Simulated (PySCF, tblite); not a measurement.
# SiH₂F₂: metal-cation adducts, part 2 of 3

tblite 0.8.0 and PySCF 2.14.0. Atoms count from 0. The steps go on from the part before.

### 13 Infrared spectrum with GFN2-xTB

Job settings and geometry (Å):

```
{"job": {"kind": "ir", "xc": "GFN2-xTB", "basis": "xTB"}, "charge": 1, "multiplicity": 1}
F     -1.312005    -0.794172    -0.347274
Si     0.041669     0.231093     0.019623
F      1.096805    -0.946867    -0.052510
H     -0.221529     0.601379     1.385462
H      0.119588     1.065810    -1.150284
Cu    -2.312062    -2.426388    -0.742520
```

Standard output:

```text
mode    cm-1     km/mol
  1      41.2      8.80
  2      87.8     17.84
  3     224.3      7.94
  4     255.8     25.37
  5     478.2    360.39
  6     479.0     12.28
  7     526.9    169.59
  8     689.7     87.10
  9     711.6     56.52
 10     905.1    205.11
 11    2474.7     21.05
 12    2478.5    136.61
ZPE 55.942  H(298)-E 75.250  G(298)-E -25.896 kJ/mol  S 339.24 J/(mol K)
```

Hardware: 1 thread of Arm Neoverse V2, shared host.

Which atoms move in the most intense modes:

| cm⁻¹ | km/mol | atoms |
| --- | --- | --- |
| 256 | 25.4 | F0 41 %, F2 36 %, Si1 20 % |
| 478 | 360.4 | F0 63 %, Si1 35 % |
| 527 | 169.6 | H4 40 %, H3 39 %, Si1 14 % |
| 690 | 87.1 | H3 47 %, H4 47 % |
| 712 | 56.5 | H3 47 %, H4 46 % |
| 905 | 205.1 | F2 60 %, Si1 39 % |
| 2475 | 21.1 | H3 61 %, H4 37 % |
| 2478 | 136.6 | H4 59 %, H3 35 % |

### 14 Relaxing the molecule at PBE0-D3(BJ)/def2-SVP

This step treats CuF2H2Si+, `F[SiH2]F.[Cu+]`.

Settings changed since step 13:

```diff
@@ -1,2 +1,2 @@
-{"job": {"kind": "ir", "xc": "GFN2-xTB", "basis": "xTB"}, "charge": 1, "multiplicity": 1}
+{"job": {"xc": "PBE0", "basis": "def2-SVP", "d3": "d3bj", "grid": 1, "kind": "geom"}, "charge": 1, "multiplicity": 1}
 F     -1.312005    -0.794172    -0.347274
```

Standard output:

```text
step   0  E = -2129.68983553  max force = 0.029975
step   1  E = -2129.69363111  max force = 0.016846
step   2  E = -2129.69488113  max force = 0.006817
step   3  E = -2129.69557713  max force = 0.004161
step   4  E = -2129.69568832  max force = 0.003036
step   5  E = -2129.69597452  max force = 0.002008
step   6  E = -2129.69639526  max force = 0.002402
step   7  E = -2129.68783879  max force = 0.043013
step   8  E = -2129.69734302  max force = 0.009633
step   9  E = -2129.69764291  max force = 0.008525
step  10  E = -2129.69852136  max force = 0.006849
step  11  E = -2129.69750145  max force = 0.014862
step  12  E = -2129.69920220  max force = 0.005551
step  13  E = -2129.69721867  max force = 0.017222
step  14  E = -2129.69937683  max force = 0.006382
step  15  E = -2129.69967314  max force = 0.002126
step  16  E = -2129.69979800  max force = 0.001895
step  17  E = -2129.69985618  max force = 0.000645
step  18  E = -2129.69988181  max force = 0.000451
step  19  E = -2129.69990015  max force = 0.000522
step  20  E = -2129.69998703  max force = 0.001193
step  21  E = -2129.70002301  max force = 0.001457
step  22  E = -2129.70004863  max force = 0.001129
step  23  E = -2129.70007582  max force = 0.000887
step  24  E = -2129.70009136  max force = 0.000772
step  25  E = -2129.70011512  max force = 0.000167
step  26  E = -2129.70011946  max force = 0.000075
optimisation converged
```

Run time: 59 s. Hardware: 1 thread of Arm Neoverse V2, shared host.

Along the way: (the energy doesn't fall at every step)

| step | energy from step 0 (eV) | largest force component (eV/Å) |
| --- | --- | --- |
| 0 | 0.0000 | 1.5414 |
| 1 | -0.1033 | 0.8663 |
| 2 | -0.1373 | 0.3505 |
| 3 | -0.1562 | 0.2140 |
| 4 | -0.1593 | 0.1561 |
| 5 | -0.1671 | 0.1033 |
| 6 | -0.1785 | 0.1235 |
| 7 | 0.0543 | 2.2118 |
| 8 | -0.2043 | 0.4953 |
| 9 | -0.2124 | 0.4384 |
| 10 | -0.2364 | 0.3522 |
| 11 | -0.2086 | 0.7642 |
| 12 | -0.2549 | 0.2854 |
| 13 | -0.2009 | 0.8856 |
| 14 | -0.2596 | 0.3282 |
| 15 | -0.2677 | 0.1093 |
| 16 | -0.2711 | 0.0974 |
| 17 | -0.2727 | 0.0332 |
| 18 | -0.2734 | 0.0232 |
| 19 | -0.2739 | 0.0268 |
| 20 | -0.2762 | 0.0613 |
| 21 | -0.2772 | 0.0749 |
| 22 | -0.2779 | 0.0581 |
| 23 | -0.2787 | 0.0456 |
| 24 | -0.2791 | 0.0397 |
| 25 | -0.2797 | 0.0086 |
| 26 | -0.2798 | 0.0039 |

Distances of close pairs at the start and the end, largest changes first:

| bond | before (Å) | after (Å) | change (Å) |
| --- | --- | --- | --- |
| F2–Cu5 | 3.780 | 2.168 | -1.611 |
| Si1–Cu5 | 3.631 | 2.947 | -0.684 |
| F0–Cu5 | 1.955 | 2.169 | +0.214 |
| Si1–F2 | 1.583 | 1.662 | +0.079 |
| F0–Si1 | 1.737 | 1.661 | -0.076 |
| Si1–H3 | 1.439 | 1.469 | +0.030 |
| Si1–H4 | 1.439 | 1.469 | +0.030 |

The end geometry stands in the next job.

| at the end point | value |
| --- | --- |
| point group (found at 0.08 Å tolerance) | C2v |
| rotational constants (GHz, main isotopes) | 8.640, 2.461, 1.965 |

### 15 Harmonic vibrations (CuF2H2Si+): PBE0-D3(BJ)/def2-SVP

Job settings and geometry (Å):

```
{"job": {"xc": "PBE0", "basis": "def2-SVP", "d3": "d3bj", "grid": 2, "kind": "hessian"}, "charge": 1, "multiplicity": 1}
F     -1.655629    -0.610216    -0.540572
Si    -0.319723     0.237131    -0.033088
F      0.621658    -1.129988     0.052026
H     -0.555656     0.756278     1.320711
H      0.159748     1.095773    -1.124046
Cu    -0.832689    -2.616885    -0.560539
```

Standard output:

```text
coarse grid: 29400 points
cycle   1  E = -2129.5124409177  dE =  1.219e-01  |g| = 1.103e+00  |ddm| = 2.311e+00
cycle   2  E = -2129.2808458880  dE =  2.316e-01  |g| = 1.636e+00  |ddm| = 1.611e+00
cycle   3  E = -2129.6990992410  dE = -4.183e-01  |g| = 6.360e-02  |ddm| = 9.458e-01
cycle   4  E = -2129.6996960674  dE = -5.968e-04  |g| = 4.635e-02  |ddm| = 8.933e-02
cycle   5  E = -2129.7000612947  dE = -3.652e-04  |g| = 1.545e-02  |ddm| = 4.326e-02
cycle   6  E = -2129.7001113709  dE = -5.008e-05  |g| = 3.008e-03  |ddm| = 1.659e-02
cycle   7  E = -2129.7001189934  dE = -7.623e-06  |g| = 8.272e-04  |ddm| = 1.310e-02
final grid: 58920 points
cycle   8  E = -2129.6999337208  dE = -2.983e-07  |g| = 1.027e-03  |ddm| = 2.535e-03
cycle   9  E = -2129.6999334747  dE =  2.461e-07  |g| = 1.857e-03  |ddm| = 1.884e-03
cycle  10  E = -2129.6999339297  dE = -4.550e-07  |g| = 8.060e-05  |ddm| = 8.435e-04
cycle  11  E = -2129.6999339363  dE = -6.632e-09  |g| = 2.663e-05  |ddm| = 3.915e-04
cycle  12  E = -2129.6999339369  dE = -5.166e-10  |g| = 1.012e-05  |ddm| = 1.269e-04
cycle  13  E = -2129.6999339369  dE = -1.455e-11  |g| = 1.189e-06  |ddm| = 1.040e-05
converged SCF energy = -2129.6999339369

mode    cm-1
  1     118.3
  2     132.0
  3     208.6
  4     393.2
  5     635.9
  6     701.8
  7     779.4
  8     814.3
  9     890.3
 10     951.6
 11    2358.0
 12    2406.8
ZPE 62.147  H(298)-E 79.287  G(298)-E -15.337 kJ/mol  S 317.37 J/(mol K)
```

Wall time 46 s (1 thread of Arm Neoverse V2, shared host); peak memory 1.3 GiB.

Zero-point energy 62.15 kJ/mol (xTB gave 55.94).

### 16 Single point (CuF₂H₂Si+): wB97X-D3(BJ)/def2-TZVP

Geometry: PBE0-D3(BJ)/def2-SVP.

Job settings and geometry (Å):

```
{"job": {"kind": "sp", "xc": "wB97X", "basis": "def2-TZVP", "d3": "d3bj", "grid": 2}, "charge": 1, "multiplicity": 1}
F     -1.655629    -0.610216    -0.540572
Si    -0.319723     0.237131    -0.033088
F      0.621658    -1.129988     0.052026
H     -0.555656     0.756278     1.320711
H      0.159748     1.095773    -1.124046
Cu    -0.832689    -2.616885    -0.560539
```

Standard output:

```text
coarse grid: 29400 points
cycle   1  E = -2130.4962424147  dE =  1.964e-01  |g| = 1.980e+00  |ddm| = 1.911e+00
cycle   2  E = -2130.0186547601  dE =  4.776e-01  |g| = 3.366e+00  |ddm| = 1.349e+00
cycle   3  E = -2130.8471823800  dE = -8.285e-01  |g| = 1.974e-01  |ddm| = 7.619e-01
cycle   4  E = -2130.8513412191  dE = -4.159e-03  |g| = 8.182e-02  |ddm| = 1.041e-01
cycle   5  E = -2130.8521144746  dE = -7.733e-04  |g| = 1.447e-02  |ddm| = 3.138e-02
cycle   6  E = -2130.8521742493  dE = -5.977e-05  |g| = 3.679e-03  |ddm| = 1.411e-02
cycle   7  E = -2130.8521855128  dE = -1.126e-05  |g| = 1.825e-03  |ddm| = 6.748e-03
cycle   8  E = -2130.8521905872  dE = -5.074e-06  |g| = 7.511e-04  |ddm| = 6.258e-03
final grid: 58920 points
cycle   9  E = -2130.8523202237  dE = -1.430e-06  |g| = 6.163e-04  |ddm| = 2.355e-03
cycle  10  E = -2130.8523206065  dE = -3.828e-07  |g| = 8.325e-04  |ddm| = 1.500e-03
cycle  11  E = -2130.8523207250  dE = -1.185e-07  |g| = 2.810e-04  |ddm| = 4.078e-04
cycle  12  E = -2130.8523209355  dE = -2.104e-07  |g| = 2.088e-04  |ddm| = 1.499e-03
cycle  13  E = -2130.8523209834  dE = -4.793e-08  |g| = 5.697e-05  |ddm| = 8.098e-04
cycle  14  E = -2130.8523209880  dE = -4.590e-09  |g| = 9.568e-06  |ddm| = 3.152e-04
converged SCF energy = -2130.8523209880
```

It took 5 s on 1 thread of Arm Neoverse V2, shared host; peak memory 0.6 GiB.

### 17 Optimising the geometry with GFN2-xTB

This step treats F2H2LiSi+, `F[SiH2]F.[Li+]`.

Job settings and geometry (Å):

```
{"job": {"kind": "relax", "xc": "GFN2-xTB", "basis": "xTB"}, "charge": 1, "multiplicity": 1}
F     -1.136300    -1.035900    -0.305700
Si    -0.015300     0.068500    -0.021300
F      1.424800    -0.723900     0.034500
H     -0.254200     0.661100     1.317900
H      0.016400     1.037500    -1.095200
Li    -2.592000    -2.250100    -0.807000
```

Standard output:

```text
step      E/eV     max force
  0    -332.74141    3.612
  1    -332.94970    1.273
  2    -332.99810    0.588
  3    -333.02401    0.544
  4    -333.05459    0.493
  5    -333.08326    0.569
  6    -333.09783    0.568
  7    -333.12018    0.530
  8    -333.14044    0.471
  9    -333.14602    0.363
 10    -333.15421    0.130
 11    -333.15495    0.127
 12    -333.15720    0.117
 13    -333.16014    0.195
 14    -333.16529    0.279
 15    -333.16855    0.227
 16    -333.17034    0.131
 17    -333.17255    0.182
 18    -333.17527    0.236
 19    -333.17997    0.273
 20    -333.18520    0.271
 21    -333.18891    0.195
 22    -333.19071    0.079
 23    -333.19106    0.037
 24    -333.19113    0.029
 25    -333.19126    0.025
 26    -333.19138    0.026
 27    -333.19145    0.013
 28    -333.19147    0.012
 29    -333.19148    0.012
 30    -333.19150    0.015
 31    -333.19152    0.015
 32    -333.19153    0.007
```

Hardware: 1 thread of Arm Neoverse V2, shared host.

Relaxation path:

| step | energy from step 0 (eV) | largest force (eV/Å) |
| --- | --- | --- |
| 0 | 0.0000 | 3.6123 |
| 1 | -0.2083 | 1.2734 |
| 2 | -0.2567 | 0.5878 |
| 3 | -0.2826 | 0.5435 |
| 4 | -0.3132 | 0.4931 |
| 5 | -0.3419 | 0.5694 |
| 6 | -0.3564 | 0.5676 |
| 7 | -0.3788 | 0.5302 |
| 8 | -0.3990 | 0.4708 |
| 9 | -0.4046 | 0.3629 |
| 10 | -0.4128 | 0.1300 |
| 11 | -0.4135 | 0.1274 |
| 12 | -0.4158 | 0.1167 |
| 13 | -0.4187 | 0.1953 |
| 14 | -0.4239 | 0.2792 |
| 15 | -0.4271 | 0.2266 |
| 16 | -0.4289 | 0.1307 |
| 17 | -0.4311 | 0.1822 |
| 18 | -0.4339 | 0.2363 |
| 19 | -0.4386 | 0.2727 |
| 20 | -0.4438 | 0.2715 |
| 21 | -0.4475 | 0.1947 |
| 22 | -0.4493 | 0.0793 |
| 23 | -0.4497 | 0.0366 |
| 24 | -0.4497 | 0.0288 |
| 25 | -0.4499 | 0.0248 |
| 26 | -0.4500 | 0.0256 |
| 27 | -0.4500 | 0.0133 |
| 28 | -0.4501 | 0.0116 |
| 29 | -0.4501 | 0.0116 |
| 30 | -0.4501 | 0.0154 |
| 31 | -0.4501 | 0.0145 |
| 32 | -0.4501 | 0.0067 |

Distances of close pairs at the start and the end, largest changes first:

| bond | before (Å) | after (Å) | change (Å) |
| --- | --- | --- | --- |
| F0–Li5 | 1.961 | 1.716 | -0.244 |
| F0–Si1 | 1.599 | 1.729 | +0.130 |
| Si1–F2 | 1.645 | 1.585 | -0.060 |
| Si1–H3 | 1.484 | 1.441 | -0.043 |
| Si1–H4 | 1.447 | 1.440 | -0.006 |

The final coordinates are the input of the step that follows.

### 18 Infrared spectrum with GFN2-xTB

Job settings and geometry (Å):

```
{"job": {"kind": "ir", "xc": "GFN2-xTB", "basis": "xTB"}, "charge": 1, "multiplicity": 1}
F     -1.317253    -0.833877    -0.346932
Si     0.007832     0.217880     0.012145
F      1.056996    -0.967545    -0.062167
H     -0.247745     0.590238     1.380343
H      0.088614     1.046613    -1.163241
Li    -2.145094    -2.296104    -0.696887
```

Standard output:

```text
mode    cm-1     km/mol
  1      81.4     77.91
  2     139.5     89.06
  3     281.4     45.89
  4     432.4     21.05
  5     470.3      3.20
  6     523.6    203.33
  7     540.4    424.12
  8     687.6     88.83
  9     707.6     35.55
 10     896.4    226.40
 11    2441.4     22.90
 12    2453.2    176.10
ZPE 57.751  H(298)-E 75.774  G(298)-E -17.309 kJ/mol  S 312.20 J/(mol K)
```

Hardware: 1 thread of Arm Neoverse V2, shared host.

The strongest bands and the atoms that carry them (share of the mass-weighted mode):

| cm⁻¹ | km/mol | atoms |
| --- | --- | --- |
| 81 | 77.9 | Li5 57 %, F2 26 %, F0 15 % |
| 140 | 89.1 | F0 43 %, Li5 38 % |
| 281 | 45.9 | F0 47 %, F2 34 %, Si1 15 % |
| 524 | 203.3 | H4 39 %, H3 38 %, Si1 15 % |
| 540 | 424.1 | F0 48 %, Li5 38 %, Si1 11 % |
| 688 | 88.8 | H3 47 %, H4 47 % |
| 896 | 226.4 | F2 60 %, Si1 39 % |
| 2453 | 176.1 | H4 61 %, H3 34 % |

### 19 Optimising the geometry at PBE0-D3(BJ)/def2-SVP

This step treats F₂H₂LiSi+, `F[SiH2]F.[Li+]`.

Settings changed since step 18:

```diff
@@ -1,2 +1,2 @@
-{"job": {"kind": "ir", "xc": "GFN2-xTB", "basis": "xTB"}, "charge": 1, "multiplicity": 1}
+{"job": {"xc": "PBE0", "basis": "def2-SVP", "d3": "d3bj", "grid": 1, "kind": "geom"}, "charge": 1, "multiplicity": 1}
 F     -1.317253    -0.833877    -0.346932
```

Standard output:

```text
step   0  E = -497.22737382  max force = 0.028306
step   1  E = -497.23163007  max force = 0.015052
step   2  E = -497.23239770  max force = 0.007742
step   3  E = -497.23259696  max force = 0.002773
step   4  E = -497.23265148  max force = 0.000502
step   5  E = -497.23266125  max force = 0.000242
optimisation converged
```

Wall time 5 s (1 thread of Arm Neoverse V2, shared host).

The steps of the relaxation:

| step | energy from step 0 (eV) | largest force component (eV/Å) |
| --- | --- | --- |
| 0 | 0.0000 | 1.4556 |
| 1 | -0.1158 | 0.7740 |
| 2 | -0.1367 | 0.3981 |
| 3 | -0.1421 | 0.1426 |
| 4 | -0.1436 | 0.0258 |
| 5 | -0.1439 | 0.0124 |

Distances of close pairs at the start and the end, largest changes first:

| bond | before (Å) | after (Å) | change (Å) |
| --- | --- | --- | --- |
| Si1–H3 | 1.441 | 1.471 | +0.030 |
| Si1–H4 | 1.440 | 1.471 | +0.030 |
| F0–Si1 | 1.729 | 1.703 | -0.026 |
| F0–Li5 | 1.716 | 1.741 | +0.024 |
| Si1–F2 | 1.585 | 1.598 | +0.013 |

The final coordinates are the input of the step that follows.

| at the end point | value |
| --- | --- |
| point group (found at 0.08 Å tolerance) | Cs |
| rotational constants (GHz, main isotopes) | 14.876, 4.468, 3.596 |

### 20 Harmonic vibrations (F2H2LiSi+): PBE0-D3(BJ)/def2-SVP

Job settings and geometry (Å):

```
{"job": {"xc": "PBE0", "basis": "def2-SVP", "d3": "d3bj", "grid": 2, "kind": "hessian"}, "charge": 1, "multiplicity": 1}
F     -1.333267    -0.833689    -0.349005
Si     0.051108     0.094856    -0.000145
F      1.196851    -1.016271    -0.075517
H     -0.163446     0.575116     1.373915
H      0.142163     1.058105    -1.108061
Li    -2.447282    -2.120181    -0.715614
```

Standard output:

```text
coarse grid: 6112 points
cycle   1  E = -497.0948059835  dE =  2.780e-01  |g| = 6.961e-01  |ddm| = 2.152e+00
cycle   2  E = -497.0014283849  dE =  9.338e-02  |g| = 1.041e+00  |ddm| = 1.172e+00
cycle   3  E = -497.1792423496  dE = -1.778e-01  |g| = 5.254e-02  |ddm| = 7.016e-01
cycle   4  E = -497.1796315068  dE = -3.892e-04  |g| = 2.766e-02  |ddm| = 5.815e-02
cycle   5  E = -497.1797466610  dE = -1.152e-04  |g| = 6.556e-03  |ddm| = 1.920e-02
cycle   6  E = -497.1797546974  dE = -8.036e-06  |g| = 1.498e-04  |ddm| = 5.981e-03
final grid: 56728 points
cycle   7  E = -497.2326857342  dE = -1.009e-04  |g| = 4.205e-03  |ddm| = 1.537e-02
cycle   8  E = -497.2326841176  dE =  1.617e-06  |g| = 5.377e-03  |ddm| = 5.166e-03
cycle   9  E = -497.2326886453  dE = -4.528e-06  |g| = 3.559e-04  |ddm| = 3.085e-03
cycle  10  E = -497.2326886624  dE = -1.711e-08  |g| = 1.552e-04  |ddm| = 2.886e-04
cycle  11  E = -497.2326886656  dE = -3.158e-09  |g| = 6.449e-05  |ddm| = 1.333e-04
cycle  12  E = -497.2326886662  dE = -6.851e-10  |g| = 3.371e-06  |ddm| = 4.499e-05
cycle  13  E = -497.2326886663  dE = -3.752e-12  |g| = 5.810e-07  |ddm| = 4.822e-06
converged SCF energy = -497.2326886663

mode    cm-1
  1      75.7
  2     117.1
  3     310.0
  4     523.7
  5     680.4
  6     701.6
  7     753.7
  8     895.2
  9     935.0
 10     989.7
 11    2349.5
 12    2388.5
ZPE 64.119  H(298)-E 80.773  G(298)-E -10.480 kJ/mol  S 306.06 J/(mol K)
```

It took 18 s on 1 thread of Arm Neoverse V2, shared host; peak memory 0.96 GiB.

Zero-point energy 64.12 kJ/mol (xTB gave 57.75).

### 21 Single point (F₂H₂LiSi+): wB97X-D3(BJ)/def2-TZVP

Geometry: PBE0-D3(BJ)/def2-SVP.

Job settings and geometry (Å):

```
{"job": {"kind": "sp", "xc": "wB97X", "basis": "def2-TZVP", "d3": "d3bj", "grid": 2}, "charge": 1, "multiplicity": 1}
F     -1.333267    -0.833689    -0.349005
Si     0.051108     0.094856    -0.000145
F      1.196851    -1.016271    -0.075517
H     -0.163446     0.575116     1.373915
H      0.142163     1.058105    -1.108061
Li    -2.447282    -2.120181    -0.715614
```

Standard output:

```text
coarse grid: 6112 points
cycle   1  E = -497.8731846623  dE =  1.946e-01  |g| = 7.324e-01  |ddm| = 1.721e+00
cycle   2  E = -497.8762020170  dE = -3.017e-03  |g| = 8.262e-01  |ddm| = 6.659e-01
cycle   3  E = -497.9666948615  dE = -9.049e-02  |g| = 4.239e-02  |ddm| = 3.005e-01
cycle   4  E = -497.9670653469  dE = -3.705e-04  |g| = 1.638e-02  |ddm| = 4.235e-02
cycle   5  E = -497.9671090791  dE = -4.373e-05  |g| = 7.904e-03  |ddm| = 1.338e-02
cycle   6  E = -497.9671178532  dE = -8.774e-06  |g| = 1.490e-03  |ddm| = 3.549e-03
final grid: 56728 points
cycle   7  E = -497.9701117483  dE = -2.746e-04  |g| = 1.318e-02  |ddm| = 2.291e-02
cycle   8  E = -497.9701108451  dE =  9.033e-07  |g| = 1.346e-02  |ddm| = 8.644e-03
cycle   9  E = -497.9701334225  dE = -2.258e-05  |g| = 5.505e-04  |ddm| = 4.522e-03
cycle  10  E = -497.9701334792  dE = -5.670e-08  |g| = 1.173e-04  |ddm| = 3.301e-04
cycle  11  E = -497.9701334811  dE = -1.878e-09  |g| = 3.502e-05  |ddm| = 7.207e-05
converged SCF energy = -497.9701334811
```

It took 1.8 s on 1 thread of Arm Neoverse V2, shared host; peak memory 0.49 GiB.

### 22 Metal-cation adducts: wB97X-D3(BJ)/def2-TZVP

This step combines the energies above: geometries from PBE0-D3(BJ)/def2-SVP, zero-point and thermal terms from PBE0-D3(BJ)/def2-SVP.

Job settings and geometry (Å):

```
{"job": {"kind": "mc", "partners": ["Ag+", "Cu+", "Li+"], "geom": {"xc": "PBE0", "basis": "def2-SVP", "d3": "d3bj", "grid": 1}, "hess": 1, "level": {"xc": "wB97X", "basis": "def2-TZVP", "d3": "d3bj"}}, "charge": 0, "multiplicity": 1}
F     -1.152565    -1.029749    -0.300449
Si    -0.004585     0.059833     0.001753
F      1.407393    -0.716295     0.031333
H     -0.251743     0.646474     1.338511
H      0.019584     1.041385    -1.106524
```

Output (the driver's rows laid out field by field):

```text
metal-cation adducts, wB97X-D3(BJ)/def2-TZVP // PBE0-D3(BJ)/def2-SVP

row 1
  formula                 AgF2H2Si
  charge                  1
  multiplicity            1
  smiles                  F[SiH2]F.[Ag+]
  kept                    yes
  pieces                  2
  point_group             C2v
  partner                 Ag+
  start_atom              0
  nearest                 0 F 2.428
  parent_bonds_kept       yes
  electronic              89.26
  enthalpy                88.84
  free_energy             58.27

row 2
  formula                 CuF2H2Si
  charge                  1
  multiplicity            1
  smiles                  F[SiH2]F.[Cu+]
  kept                    yes
  pieces                  2
  point_group             C2v
  partner                 Cu+
  start_atom              0
  nearest                 2 F 2.168
  parent_bonds_kept       yes
  electronic              116.58
  enthalpy                116.12
  free_energy             84.51
  partner_charge          0.889

row 3
  formula                 F2H2LiSi
  charge                  1
  multiplicity            1
  smiles                  F[SiH2]F.[Li+]
  kept                    yes
  pieces                  1
  point_group             Cs
  partner                 Li+
  start_atom              0
  bound_to                0 F 1.741
  nearest                 0 F 1.741
  parent_bonds_kept       yes
  electronic              108.69
  enthalpy                106.74
  free_energy             79.91
  partner_charge          0.949
```

It took 3.7 min on 1 thread of Arm Neoverse V2, shared host; peak memory 0.49 GiB.

Some single points behind these values are not shown above.

Energy given off on binding (kJ/mol, gas phase, 298 K for the thermal columns):

| partner | nearest atom | electronic | enthalpy | free energy |
| --- | --- | --- | --- | --- |
| Ag+ | F0, 2.43 Å | 89.3 | 88.8 | 58.3 |
| Cu+ | F2, 2.17 Å | 116.6 | 116.1 | 84.5 |
| Li+ | F0, 1.74 Å | 108.7 | 106.7 | 79.9 |

### 23 Single point (SiH2F2): wB97X-D3(BJ)/def2-TZVPD

Geometry: PBE0-D3(BJ)/def2-SVP.

Job settings and geometry (Å):

```
{"job": {"kind": "sp", "xc": "wB97X", "basis": "def2-TZVPD", "d3": "d3bj", "grid": 2}, "charge": 0, "multiplicity": 1}
F     -1.152565    -1.029749    -0.300449
Si    -0.004585     0.059833     0.001753
F      1.407393    -0.716295     0.031333
H     -0.251743     0.646474     1.338511
H      0.019584     1.041385    -1.106524
```

Standard output:

```text
coarse grid: 5040 points
cycle   1  E = -490.5428480255  dE =  5.833e-03  |g| = 7.368e-01  |ddm| = 1.638e+00
cycle   2  E = -490.5337745671  dE =  9.073e-03  |g| = 8.723e-01  |ddm| = 7.256e-01
cycle   3  E = -490.6353684504  dE = -1.016e-01  |g| = 3.426e-02  |ddm| = 3.559e-01
cycle   4  E = -490.6356441635  dE = -2.757e-04  |g| = 1.067e-02  |ddm| = 4.997e-02
cycle   5  E = -490.6356716225  dE = -2.746e-05  |g| = 2.164e-03  |ddm| = 1.539e-02
cycle   6  E = -490.6356725600  dE = -9.375e-07  |g| = 4.398e-04  |ddm| = 2.987e-03
final grid: 45880 points
cycle   7  E = -490.6425285894  dE = -3.217e-05  |g| = 8.338e-03  |ddm| = 1.561e-02
cycle   8  E = -490.6425267900  dE =  1.799e-06  |g| = 9.053e-03  |ddm| = 5.996e-03
cycle   9  E = -490.6425371321  dE = -1.034e-05  |g| = 2.050e-04  |ddm| = 3.311e-03
cycle  10  E = -490.6425371395  dE = -7.420e-09  |g| = 4.753e-05  |ddm| = 1.813e-04
converged SCF energy = -490.6425371395
```

It took 1.7 s on 1 thread of Arm Neoverse V2, shared host; peak memory 0.5 GiB.

(Continued in part 3 of 3.)
